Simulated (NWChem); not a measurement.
System: C2H7O2 cation; SMILES OCC[OH2+]

```xyz
11

O     -0.6346    -1.1299    -0.1737
C      0.6989    -0.7707     0.1827
C      0.7464     0.7089    -0.1878
O     -0.6123     1.1417     0.1514
H     -0.9476    -1.9328     0.2674
H      0.8712    -0.9194     1.2605
H      1.4421    -1.3419    -0.3920
H      1.4619     1.2890     0.4065
H      0.9049     0.8667    -1.2637
H     -1.0981     0.1861     0.0239
H     -0.9678     1.8600    -0.4000
```
Atoms are numbered in this order, from 1.

All runs: NWChem. All runs use the structure optimised with PBE0/def2-SVP. Level: PBE0/def2-SVP with COSMO at NWChem's default radii, gas-phase geometry; rows give the dielectric constant. Reactions with the solvent are ignored.

```json
[
 {"dielectric constant": "2.0", "electrostatic solvation energy (kcal/mol)": "-33.6"},
 {"dielectric constant": "4.8", "electrostatic solvation energy (kcal/mol)": "-53.4"},
 {"dielectric constant": "7.6", "electrostatic solvation energy (kcal/mol)": "-58.6"},
 {"dielectric constant": "25.0", "electrostatic solvation energy (kcal/mol)": "[?]"},
 {"dielectric constant": "46.7", "electrostatic solvation energy (kcal/mol)": "-66.1"}
]
```

Task: Some entries are withheld; supply them.

Result: 
- 25.0, electrostatic solvation energy (kcal/mol): -64.8
